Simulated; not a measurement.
# SbAs2: what a guessed cell relaxes into

The task: take a trial cell of SbAs2 to zero force and stress.

Program: an electronic-structure code. Level of theory: DFT PBE, scalar-relativistic, plane waves, PAW. These are calculated values, not measurements.

**1. Starting point**

It takes space group Fd-3m (No. 227, cubic). The conventional cell has a = 8.991 Å, b = 8.991 Å, c = 8.991 Å, α = 90.00°, β = 90.00°, γ = 90.00°. Around Sb (site symmetry -43m) lie 4 As at 1.95 Å. Around As (site symmetry -3m) lie 2 Sb at 1.95 Å.

Coordinates:

```cif
data_structure
_symmetry_space_group_name_H-M 'Fd-3m:1'
_symmetry_Int_Tables_number 227
_cell_length_a 8.9911
_cell_length_b 8.9911
_cell_length_c 8.9911
_cell_angle_alpha 90.000
_cell_angle_beta 90.000
_cell_angle_gamma 90.000
_cell_volume 726.84
loop_
_atom_site_label
_atom_site_type_symbol
_atom_site_symmetry_multiplicity
_atom_site_Wyckoff_symbol
_atom_site_fract_x
_atom_site_fract_y
_atom_site_fract_z
_atom_site_occupancy
Sb1 Sb 8 b 0.00000 0.00000 0.50000 1
As1 As 16 d 0.12500 0.62500 0.12500 1
```

A structure generator made this guess: random cell by space group and Wyckoff sites (Fd-3m, No. 227). Its size is a rough estimate.

**2. The guess as it stands, on a coarse mesh**

input.yaml

```yaml
crystal:
  lattice:
    - [0.0, 4.49554723, 4.49554723]
    - [4.49554723, 0.0, 4.49554723]
    - [4.49554723, 4.49554723, 0.0]
  atoms:
    - { symbol: Sb, position: [0.0, 0.0, 0.0] }
    - { symbol: Sb, position: [0.25, 0.25, 0.25] }
    - { symbol: As, position: [0.125, 0.125, 0.125] }
    - { symbol: As, position: [0.125, 0.125, 0.625] }
    - { symbol: As, position: [0.125, 0.625, 0.125] }
    - { symbol: As, position: [0.625, 0.125, 0.125] }
basis:
  ecutwfc: 420
kpoints:
  mp_grid: { grid: [4, 4, 4] }
hamiltonian:
  xc: pbe
scf:
  occupations: { method: gaussian, width: 0.1 }
  lower_state_search: "off"
output:
  forces: true
  stress: true
  eigenvalues: true
```

On the command line:

```console
$ dft run input.yaml --threads 1 --pin off --max-ram 2048MiB --backend cpu --events-out ev --progress --plain --runs-dir out
```

What it wrote (excerpt; [...] marks lines left out):

```text
[...]
SCF converged after 7 iterations
Free energy (F): -32351.016567 eV
[...]
E sigma→0 (E₀):  -32351.007571 eV
Entropy (-TS):   -0.017992 eV (-2.999 meV/atom)
Fermi energy:    7.151533 eV
[...]
--- Forces (eV/Å), atoms counted from 1 ---
  atom   1  Sb    -0.00000000     0.00000000    -0.00000000
  atom   2  Sb     0.00000000    -0.00000000     0.00000000
  atom   3  As     0.00000000     0.00000000     0.00000000
  atom   4  As     0.00000000     0.00000000    -0.00000000
  atom   5  As     0.00000000    -0.00000000     0.00000000
  atom   6  As    -0.00000000     0.00000000    -0.00000000
[...]
--- Stress (GPa, compression-positive) ---
       96.690665      -0.000000      -0.000000
        0.000000      96.690665       0.000000
       -0.000000      -0.000000      96.690665
  P = ⅓ Tr σ = 96.6907 GPa (966.907 kbar)
--- Band table (eV; the first three rows and the last of 8) ---
[...]
```

It took 6.8 s on 1 thread of Arm Neoverse V1, shared host; peak memory 0.44 GiB.

The probe gives pressure 96.7 GPa, largest force 0.00 eV/Å, gap on this mesh none (metal). A cheap, loose relaxation comes first.

**3. Rough relaxation on the coarse mesh**

input.yaml: that of step 2 with these lines changed.

```diff
@@ -25 +25,6 @@
   eigenvalues: true
+relax:
+  adjacent_minimum: "off"
+  f_tol: 0.04
+  max_steps: 70
+  cell: { stress_tol: 0.4 }
```

On the command line:

```console
$ dft run input.yaml --threads 1 --pin off --max-ram 2048MiB --backend cpu --events-out ev --progress --plain --runs-dir out
```

What it wrote:

```text
Warning: RAYON_NUM_THREADS=1 ignored (pool sized by the plan → 1); use --threads N
Engine: dft, aarch64-unknown-linux-gnu
Pseudopotentials: kind: paw
Pseudopotential: Sb, paw, valence charge 15, recommended cutoff 420 eV (normal), Sb.paw
Pseudopotential: As, paw, valence charge 15, recommended cutoff 420 eV (normal), As.paw
Functional definition: PBE
  parameter kappa = 0.804
  parameter beta = 0.06672455060314922
  exchange = pbe_x(kappa = kappa, mu = beta*pi^2/3)
  correlation = pbe_c(beta = beta)
Crystal: 6 atoms, lattice volume = 181.710 Å³
Basis set: ecut = 420 eV, 3527 PW (Γ), exchange–correlation on 90×90×90 points (8 copies of the dense FFT grid, shifted against one another)
Bands: 54, of which v1, the nominal top of the filled ones, is band 45 counted from 1 (44 counted from 0)
Symmetry: 48 space group operations
Space group: Fd-3m (ITA 227), of the structure as read, at distance tolerance 5.7e-5 Å
k-points: 8 of 64
Non-local potential: Sb, projectors of the file, l = 0: 2, l = 1: 2, l = 2: 2, l = 3: 2
Non-local potential: As, projectors of the file, l = 0: 2, l = 1: 2, l = 2: 3, l = 3: 1
PAW form: soft (Blöchl's): semilocal exchange-correlation on the pseudo side does not see the compensation charge
PAW one-centre angular grid: Sb, 590 points (default); XC on 64 Gauss nodes
PAW one-centre angular grid: As, 590 points (default); XC on 64 Gauss nodes
Initial density: superposition of atomic densities (neutral atoms: chi_scale 0, normalization atom), corrected by the library's trained network
Initial wavefunctions: pseudopotential atomic-orbital guess
Functional: x = pbe(κ = 0.804, μ = 0.2195149727645171), c = pbe(β = 0.06672455060314922)
SCF iter   1: F=—  HF=-32351.086488 eV  |F-HF|=—  |Δ(HF+E_count)|=         —  Δρ=8.68e-3  dr2=1.87e-1  ethr=1.77e-3  ⟨swp⟩=8.2  Hψ=1909  notcnv=0  defer=8
preconditioner: auto → LDOS  [insulator: Δε(μ)=0.216 eV  Ē_g=11.238 eV  σ=0.100 eV  W_gap=0.83  n_scr=58 (ndim 8)  ℏωp=15.1 eV  f_vac=0.353  D(μ)=3.84/eV (n_scr^D=14)  ε∞_Penn≈2.8  β→1.0]
SCF iter   2: F=—  HF=-32351.015937 eV  |F-HF|=—  |Δ(HF+E_count)|=   7.06e-2  Δρ=2.01e-3  dr2=4.95e-3  ethr=2.08e-4  ⟨swp⟩=2.5  Hψ=676  notcnv=0  defer=26
SCF iter   3: F=—  HF=-32351.016645 eV  |F-HF|=—  |Δ(HF+E_count)|=   7.07e-4  Δρ=4.30e-4  dr2=3.68e-4  ethr=5.50e-6  ⟨swp⟩=2.0  Hψ=804  notcnv=0  defer=26
SCF iter   4: F=—  HF=-32351.016647 eV  |F-HF|=—  |Δ(HF+E_count)|=   2.89e-6  Δρ=2.12e-4  dr2=6.05e-5  ethr=4.09e-7  ⟨swp⟩=2.0  Hψ=769  notcnv=0  defer=26
SCF iter   5: F=—  HF=-32351.016570 eV  |F-HF|=—  |Δ(HF+E_count)|=   7.76e-5  Δρ=5.17e-5  dr2=2.80e-6  ethr=6.72e-8  ⟨swp⟩=2.0  Hψ=768  notcnv=0  defer=26
SCF iter   6: F=—  HF=-32351.016567 eV  |F-HF|=—  |Δ(HF+E_count)|=   2.38e-6  Δρ=9.28e-6  dr2=8.15e-8  ethr=1.11e-10  ⟨swp⟩=12.2  Hψ=2552  notcnv=0
SCF iter   7: F=-32351.016567 eV  HF=-32351.016567 eV  |F-HF|=4.91e-10  |Δ(HF+E_count)|=   2.47e-8  Δρ=9.48e-7  dr2=9.26e-10  ethr=9.06e-11  ⟨swp⟩=5.6  Hψ=1758  notcnv=0
SCF 1 converged in 7 iterations: F = -32351.016567 eV  dr2 = 9.26e-10
relax step   1: F+E_penalty+E_count = -32351.01656748 eV  Δ(F+E_penalty+E_count) = +0.000e0 eV  max|allowed force component| = 3.951e-17 eV/Å  Δτ_max = 0.0000 Å  P = +96.691 GPa  Ω = 181.710 Å³  (7 SCF iters, dr2 threshold 1.00e-7 eV, accepted)
Crystal: 6 atoms, lattice volume = 209.601 Å³
Basis set: ecut = 420 eV, 4111 PW (Γ), exchange–correlation on 90×90×90 points (8 copies of the dense FFT grid, shifted against one another)
Initial density: handed on by an earlier stage of this run
Initial wavefunctions: those handed on with the density
iter 1 solved again at ethr=2.85e-4 eV; its pass at ethr=3.10e-3 eV (dr2=2.56e-1 eV) is discarded
SCF iter   1: F=—  HF=-32364.279010 eV  |F-HF|=—  |Δ(HF+E_count)|=         —  Δρ=9.38e-3  dr2=2.56e-1  ethr=2.85e-4  ⟨swp⟩=1.6  Hψ=2569  notcnv=0
preconditioner: auto → LDOS  [metal: Δε(μ)=0.113 eV  Ē_g=10.468 eV  σ=0.100 eV  W_gap=0.48  n_scr=58 (ndim 8)  ℏωp=14.0 eV  f_vac=0.406  D(μ)=3.85/eV (n_scr^D=14)  β→1.0]
SCF iter   2: F=—  HF=-32364.202518 eV  |F-HF|=—  |Δ(HF+E_count)|=   7.65e-2  Δρ=2.58e-3  dr2=1.45e-2  ethr=2.85e-4  ⟨swp⟩=2.2  Hψ=870  notcnv=0
SCF iter   3: F=—  HF=-32364.203511 eV  |F-HF|=—  |Δ(HF+E_count)|=   9.94e-4  Δρ=1.18e-3  dr2=4.82e-3  ethr=1.61e-5  ⟨swp⟩=2.0  Hψ=859  notcnv=0
SCF iter   4: F=—  HF=-32364.196591 eV  |F-HF|=—  |Δ(HF+E_count)|=   6.92e-3  Δρ=2.72e-4  dr2=2.25e-4  ethr=5.36e-6  ⟨swp⟩=2.0  Hψ=793  notcnv=0
SCF iter   5: F=—  HF=-32364.196619 eV  |F-HF|=—  |Δ(HF+E_count)|=   2.74e-5  Δρ=7.28e-5  dr2=7.47e-6  ethr=2.50e-7  ⟨swp⟩=2.0  Hψ=793  notcnv=0
SCF iter   6: F=—  HF=-32364.196621 eV  |F-HF|=—  |Δ(HF+E_count)|=   2.69e-6  Δρ=1.51e-5  dr2=6.61e-7  ethr=6.67e-10  ⟨swp⟩=10.5  Hψ=2315  notcnv=0
SCF iter   7: F=-32364.196622 eV  HF=-32364.196622 eV  |F-HF|=9.68e-10  |Δ(HF+E_count)|=   2.13e-7  Δρ=2.29e-6  dr2=1.42e-8  ethr=6.67e-10  ⟨swp⟩=5.0  Hψ=1587  notcnv=0
SCF 2 converged in 7 iterations: F = -32364.196622 eV  dr2 = 1.42e-8
relax step   2: F+E_penalty+E_count = -32364.19662155 eV  Δ(F+E_penalty+E_count) = -1.318e1 eV  max|allowed force component| = 6.322e-17 eV/Å  Δτ_max = 0.0000 Å  P = +58.617 GPa  Ω = 209.601 Å³  energy of the carried Pulay correction = -1.249e-2 eV  (7 SCF iters, dr2 threshold 6.00e-7 eV, accepted)
Crystal: 6 atoms, lattice volume = 240.210 Å³
Basis set: ecut = 420 eV, 4645 PW (Γ), exchange–correlation on 90×90×90 points (8 copies of the dense FFT grid, shifted against one another)
iter 1 solved again at ethr=2.28e-4 eV; its pass at ethr=3.10e-3 eV (dr2=2.05e-1 eV) is discarded
SCF iter   1: F=—  HF=-32373.048487 eV  |F-HF|=—  |Δ(HF+E_count)|=         —  Δρ=8.64e-3  dr2=2.06e-1  ethr=2.28e-4  ⟨swp⟩=1.5  Hψ=2466  notcnv=0
preconditioner: auto → LDOS  [insulator: Δε(μ)=0.162 eV  Ē_g=9.880 eV  σ=0.100 eV  W_gap=0.59  n_scr=58 (ndim 8)  ℏωp=13.1 eV  f_vac=0.424  D(μ)=4.04/eV (n_scr^D=14)  ε∞_Penn≈2.8  β→1.0]
SCF iter   2: F=—  HF=-32372.989303 eV  |F-HF|=—  |Δ(HF+E_count)|=   5.92e-2  Δρ=1.98e-3  dr2=5.64e-3  ethr=2.28e-4  ⟨swp⟩=2.1  Hψ=866  notcnv=0
SCF iter   3: F=—  HF=-32372.993802 eV  |F-HF|=—  |Δ(HF+E_count)|=   4.50e-3  Δρ=8.17e-4  dr2=2.58e-3  ethr=6.26e-6  ⟨swp⟩=3.0  Hψ=1026  notcnv=0
SCF iter   4: F=—  HF=-32372.989980 eV  |F-HF|=—  |Δ(HF+E_count)|=   3.82e-3  Δρ=2.70e-4  dr2=1.62e-4  ethr=2.87e-6  ⟨swp⟩=2.0  Hψ=792  notcnv=0
SCF iter   5: F=—  HF=-32372.990201 eV  |F-HF|=—  |Δ(HF+E_count)|=   2.21e-4  Δρ=4.59e-5  dr2=3.25e-6  ethr=1.80e-7  ⟨swp⟩=2.0  Hψ=797  notcnv=0
SCF iter   6: F=-32372.990205 eV  HF=-32372.990205 eV  |F-HF|=1.21e-8  |Δ(HF+E_count)|=   3.98e-6  Δρ=1.05e-5  dr2=1.96e-7  ethr=6.67e-10  ⟨swp⟩=11.0  Hψ=2241  notcnv=0
SCF 3 converged in 6 iterations: F = -32372.990205 eV  dr2 = 1.96e-7
relax step   3: F+E_penalty+E_count = -32372.99020519 eV  Δ(F+E_penalty+E_count) = -8.794e0 eV  max|allowed force component| = 9.021e-17 eV/Å  Δτ_max = 0.0000 Å  P = +35.609 GPa  Ω = 240.210 Å³  energy of the carried Pulay correction = -2.431e-2 eV  (6 SCF iters, dr2 threshold 6.00e-7 eV, accepted)
[... from here on, the SCF cycles and remarks between the steps are left out ...]
relax step   4: F+E_penalty+E_count = -32378.67186781 eV  Δ(F+E_penalty+E_count) = -5.682e0 eV  max|allowed force component| = 4.780e-17 eV/Å  Δτ_max = 0.0000 Å  P = +20.265 GPa  Ω = 273.663 Å³  energy of the carried Pulay correction = -3.546e-2 eV  (6 SCF iters, dr2 threshold 6.00e-7 eV, accepted)
relax step   5: F+E_penalty+E_count = -32381.99411063 eV  Δ(F+E_penalty+E_count) = -3.322e0 eV  max|allowed force component| = 5.243e-17 eV/Å  Δτ_max = 0.0000 Å  P = +8.846 GPa  Ω = 311.060 Å³  energy of the carried Pulay correction = -4.618e-2 eV  (6 SCF iters, dr2 threshold 6.00e-7 eV, accepted)
relax step   6: F+E_penalty+E_count = -32382.94065032 eV  Δ(F+E_penalty+E_count) = -9.465e-1 eV  max|allowed force component| = 7.556e-17 eV/Å  Δτ_max = 0.0000 Å  P = -0.357 GPa  Ω = 347.761 Å³  energy of the carried Pulay correction = -5.530e-2 eV  (6 SCF iters, dr2 threshold 6.00e-7 eV, accepted)
relax step   7: F+E_penalty+E_count = -32384.63579710 eV  Δ(F+E_penalty+E_count) = -1.695e0 eV  max|allowed force component| = 1.187e-16 eV/Å  Δτ_max = 0.0000 Å  P = +6.456 GPa  Ω = 347.761 Å³  stress off target by 6.46e0 GPa  SCF on the basis re-selected at this cell (its energy is not comparable with the rows above)  (7 SCF iters)
relax step   8: F+E_penalty+E_count = -32385.55146166 eV  Δ(F+E_penalty+E_count) = -9.157e-1 eV  max|allowed force component| = 1.681e-16 eV/Å  Δτ_max = 0.0000 Å  P = +3.708 GPa  Ω = 377.245 Å³  energy of the carried Pulay correction = -3.460e-3 eV  (6 SCF iters, dr2 threshold 6.00e-7 eV, accepted)
relax step   9: F+E_penalty+E_count = -32386.17550478 eV  Δ(F+E_penalty+E_count) = -6.240e-1 eV  max|allowed force component| = 4.472e-17 eV/Å  Δτ_max = 0.0000 Å  P = +1.032 GPa  Ω = 422.168 Å³  energy of the carried Pulay correction = -1.151e-2 eV  (6 SCF iters, dr2 threshold 6.00e-7 eV, accepted)
relax step  10: F+E_penalty+E_count = -32386.24909300 eV  Δ(F+E_penalty+E_count) = -7.359e-2 eV  max|allowed force component| = 7.941e-17 eV/Å  Δτ_max = 0.0000 Å  P = -0.122 GPa  Ω = 451.510 Å³  energy of the carried Pulay correction = -1.626e-2 eV  (6 SCF iters, dr2 threshold 6.00e-7 eV, accepted)
Basis set: ecut = 420 eV, 8801 PW (Γ), exchange–correlation on 120×120×120 points (8 copies of the dense FFT grid, shifted against one another)
iter 1 solved again at ethr=4.40e-7 eV; its pass at ethr=3.10e-3 eV (dr2=3.96e-4 eV) is discarded
SCF iter   1: F=—  HF=-32386.268932 eV  |F-HF|=—  |Δ(HF+E_count)|=         —  Δρ=1.83e-4  dr2=1.64e-5  ethr=4.40e-7  ⟨swp⟩=3.0  Hψ=2665  notcnv=0
preconditioner: auto → LDOS  [metal: Δε(μ)=0.062 eV  Ē_g=7.482 eV  σ=0.100 eV  W_gap=0.32  n_scr=64 (ndim 8)  ℏωp=9.6 eV  f_vac=0.521  D(μ)=13.11/eV (n_scr^D=88)  β→1.0]
SCF iter   2: F=—  HF=-32386.269372 eV  |F-HF|=—  |Δ(HF+E_count)|=   4.41e-4  Δρ=2.69e-5  dr2=3.31e-6  ethr=1.83e-8  ⟨swp⟩=2.9  Hψ=845  notcnv=0
SCF iter   3: F=—  HF=-32386.269448 eV  |F-HF|=—  |Δ(HF+E_count)|=   7.58e-5  Δρ=1.41e-5  dr2=1.43e-7  ethr=3.68e-9  ⟨swp⟩=2.0  Hψ=796  notcnv=0
SCF iter   4: F=—  HF=-32386.269450 eV  |F-HF|=—  |Δ(HF+E_count)|=   2.09e-6  Δρ=2.15e-6  dr2=1.59e-8  ethr=1.59e-10  ⟨swp⟩=2.0  Hψ=802  notcnv=0
SCF iter   5: F=-32386.269450 eV  HF=-32386.269450 eV  |F-HF|=2.91e-10  |Δ(HF+E_count)|=   3.04e-8  Δρ=4.87e-7  dr2=8.41e-10  ethr=4.27e-12  ⟨swp⟩=12.1  Hψ=1794  notcnv=0
SCF 11 converged in 5 iterations: F = -32386.269450 eV  dr2 = 8.41e-10
relax step  11: F+E_penalty+E_count = -32386.26945039 eV  Δ(F+E_penalty+E_count) = -2.036e-2 eV  max|allowed force component| = 9.175e-17 eV/Å  Δτ_max = 0.0000 Å  P = -0.050 GPa  Ω = 451.510 Å³  stress off target by 4.96e-2 GPa  SCF on the basis re-selected at this cell (its energy is not comparable with the rows above)  (5 SCF iters)
basis re-selected at this cell: Δ(F+E_penalty+E_count) = -2.036e-2 eV, ΔP = +0.072 GPa vs the last step (what re-selecting the basis moved, of the pressure what is left beyond the Pulay correction that the steps carried, after the strain that the cell walked since its last selection, with what the two solves' SCF thresholds leave and, on support functions, any second-order correction that the steps lacked; it is no measure of the basis error at this ecutwfc). The dense FFT grid was sized anew with the basis: this SCF ran on 60×60×60 points, the steps before it on 54×54×54, so part of this shift can come from that change (see relax.cell in the input reference). This SCF's stress stands 4.96e-2 GPa from its target on what of the cell is left free (relax.cell.stress_tol is 4.00e-1 GPa) and its largest allowed force component is 9.17e-17 eV/Å (relax.f_tol is 4.00e-2 eV/Å): within both
SCF converged after 5 iterations
Free energy (F): -32386.269450 eV
Harris-Foulkes:  -32386.269450 eV  (|F-HF|=2.91e-10)
Internal energy: -32386.203928 eV  (E = F + TS)
E sigma→0 (E₀):  -32386.236689 eV
Entropy (-TS):   -0.065522 eV (-10.920 meV/atom)
Fermi energy:    -0.469232 eV
--- Per-component energies (eV) ---
  E_band       = -2183.633921
  E_kinetic    = 815.531640
  E_local      = -20088.554663  (includes V_loc(G=0)·N_el)
  E_nonlocal   = -1959.264595
  E_hartree    = 9800.712728
  E_xc         = -585.158972
  E_vxc        = -497.167958  (∫ρ·V_xc dr)
  E_paw        = -16488.265876  (= ΣΔE_a)
  E_vpaw       = -55.604431  (= ΣTr[D̂ρ^β])
  E_aug_tail   = 0.000028  (compensation charges beyond the density's cutoff)
  E_ewald      = -3881.204218
  E_smearing   = -0.065522  (= −TS)
  E_closure    = -0.000000  (closes the sum)
  Σ components = -32386.269450   (vs F -32386.269450, Δ=0.00e0)
--- Forces (eV/Å), atoms counted from 1 ---
  atom   1  Sb     0.00000000     0.00000000     0.00000000
  atom   2  Sb    -0.00000000    -0.00000000    -0.00000000
  atom   3  As    -0.00000000     0.00000000    -0.00000000
  atom   4  As    -0.00000000     0.00000000     0.00000000
  atom   5  As    -0.00000000     0.00000000    -0.00000000
  atom   6  As     0.00000000     0.00000000    -0.00000000
  max |Σ_I F_I| component: 1.85e-17 eV/Å
--- Stress (GPa, compression-positive) ---
       -0.049595      -0.000000      -0.000000
       -0.000000      -0.049595      -0.000000
       -0.000000      -0.000000      -0.049595
  P = ⅓ Tr σ = -0.0496 GPa (-0.496 kbar)
--- Band table (eV; the first three rows and the last of 8) ---
  k-point 0: bands = ["-35.7928", "-35.7928", "-35.7928", "-35.7924", "-35.7522", "-35.7522", "-35.7519", "-35.7519", "-35.7519", "-35.7514", "-35.7514", "-35.7514", "-35.6801", "-35.6801", "-35.6801", "-35.6800", "-35.6800", "-35.6800", "-35.6800", "-35.6800", "-29.7333", "-29.7333", "-29.7333", "-29.7308", "-29.7308", "-29.7308", "-29.7056", "-29.7056", "-29.7047", "-29.7047", "-12.4600", "-10.5177", "-10.4641", "-10.4641", "-10.4641", "-5.8714", "-4.4580", "-4.4580", "-4.4580", "-1.2079", "-1.2079", "-0.8323", "-0.8323", "-0.8323", "-0.0833", "-0.0833", "-0.0833", "0.1704", "0.1704", "0.1704", "3.3086", "3.4543", "5.2871", "5.2871"]
  k-point 1: bands = ["-35.7928", "-35.7928", "-35.7928", "-35.7925", "-35.7522", "-35.7522", "-35.7519", "-35.7519", "-35.7519", "-35.7515", "-35.7515", "-35.7514", "-35.6801", "-35.6801", "-35.6801", "-35.6800", "-35.6800", "-35.6800", "-35.6800", "-35.6800", "-29.7332", "-29.7332", "-29.7330", "-29.7311", "-29.7308", "-29.7308", "-29.7055", "-29.7055", "-29.7048", "-29.7048", "-12.3714", "-11.2197", "-10.4651", "-10.4651", "-9.6141", "-6.6215", "-4.4154", "-4.4154", "-3.6512", "-1.4079", "-1.2804", "-1.2804", "-0.9962", "-0.9962", "-0.4044", "-0.4044", "-0.0821", "0.5388", "0.8256", "0.8256", "3.4189", "3.6159", "4.9698", "5.1218"]
  k-point 2: bands = ["-35.7928", "-35.7928", "-35.7927", "-35.7925", "-35.7521", "-35.7521", "-35.7519", "-35.7518", "-35.7518", "-35.7516", "-35.7516", "-35.7514", "-35.6801", "-35.6800", "-35.6800", "-35.6800", "-35.6800", "-35.6800", "-35.6800", "-35.6800", "-29.7332", "-29.7332", "-29.7324", "-29.7316", "-29.7309", "-29.7309", "-29.7054", "-29.7054", "-29.7049", "-29.7049", "-12.2364", "-11.5738", "-10.4661", "-10.4661", "-9.0380", "-7.2809", "-4.3701", "-4.3701", "-2.6892", "-2.2243", "-1.4183", "-1.4183", "-1.0880", "-1.0880", "-0.4640", "-0.4640", "-0.0810", "0.7785", "1.2343", "1.2343", "3.3794", "4.1821", "4.5601", "4.7347"]
  k-point 7: bands = ["-35.7928", "-35.7928", "-35.7926", "-35.7926", "-35.7521", "-35.7521", "-35.7519", "-35.7519", "-35.7517", "-35.7517", "-35.7516", "-35.7516", "-35.6800", "-35.6800", "-35.6800", "-35.6800", "-35.6800", "-35.6800", "-35.6800", "-35.6800", "-29.7331", "-29.7331", "-29.7320", "-29.7320", "-29.7310", "-29.7310", "-29.7052", "-29.7052", "-29.7052", "-29.7052", "-11.9588", "-11.9588", "-10.4682", "-10.4682", "-8.1877", "-8.1877", "-4.2807", "-4.2807", "-2.1926", "-2.1926", "-1.8657", "-1.8657", "-0.7390", "-0.7390", "-0.6615", "-0.6615", "-0.0333", "-0.0333", "1.9319", "1.9319", "3.8599", "3.8599", "4.1722", "4.1722"]
--- Relaxed structure (9 steps of the walk, 9 accepted, 2 SCFs on fresh bases) ---
  F+E_penalty+E_count = -32386.26945039 eV   max|allowed force component| = 9.175e-17 eV/Å   (the final SCF, on the basis selected at the relaxed cell)
  cell:  # Å, volume = 451.5098 Å³
    - [-1.1643723066442055e-33, 6.088996771176322, 6.088996771176323]
    - [6.088996771176323, -7.226570915105633e-33, 6.088996771176323]
    - [6.088996771176323, 6.088996771176322, 3.6070656119589974e-33]
  atoms:
    - { symbol: Sb, position: [1.184665749342409e-34, -7.227182754966703e-35, -1.9880243649904145e-34] }
    - { symbol: Sb, position: [0.25, 0.25, 0.25] }
    - { symbol: As, position: [0.125, 0.125, 0.125] }
    - { symbol: As, position: [0.125, 0.125, 0.625] }
    - { symbol: As, position: [0.125, 0.625, 0.125] }
    - { symbol: As, position: [0.625, 0.125, 0.125] }
```

Wall time 1.8 min (1 thread of Arm Neoverse V1, shared host); peak memory 0.66 GiB.

Relaxation path:

| step | E - E(step 1) (eV/cell) | largest force component (eV/Å) | pressure (GPa) | volume (Å³) |
| --- | --- | --- | --- | --- |
| 1 | 0.0000 | 0.0000 | 96.69 | 181.71 |
| 2 | -13.1801 | 0.0000 | 58.62 | 209.60 |
| 3 | -21.9736 | 0.0000 | 35.61 | 240.21 |
| 4 | -27.6553 | 0.0000 | 20.27 | 273.66 |
| 5 | -30.9775 | 0.0000 | 8.85 | 311.06 |
| 6 | -31.9241 | 0.0000 | -0.36 | 347.76 |
| 7 | -33.6192 | 0.0000 | 6.46 | 347.76 |
| 8 | -34.5349 | 0.0000 | 3.71 | 377.25 |
| 9 | -35.1589 | 0.0000 | 1.03 | 422.17 |
| 10 | -35.2325 | 0.0000 | -0.12 | 451.51 |
| 11 | -35.2529 | 0.0000 | -0.05 | 451.51 |

Step 1 is the start. Steps 7, 11 each repeat the geometry before them on a plane-wave basis chosen anew, so the energy can jump there without any move.

Lengths and angles in the start's conventional setting:

|  | before | after | change |
| --- | --- | --- | --- |
| a (Å) | 8.991 | 12.178 | +35.4 % |
| b (Å) | 8.991 | 12.178 | +35.4 % |
| c (Å) | 8.991 | 12.178 | +35.4 % |
| volume (Å³/atom) | 30.28 | 75.25 | +148.5 % |
| shortest distance (Å) | 1.947 | 2.637 | +35.4 % |
| space group (0.01 Å) | Fd-3m | Fd-3m | same |

Forces and stress were held to the start's 48 operations: a distortion of lower symmetry was not tested.

[end of part 1 of 2]
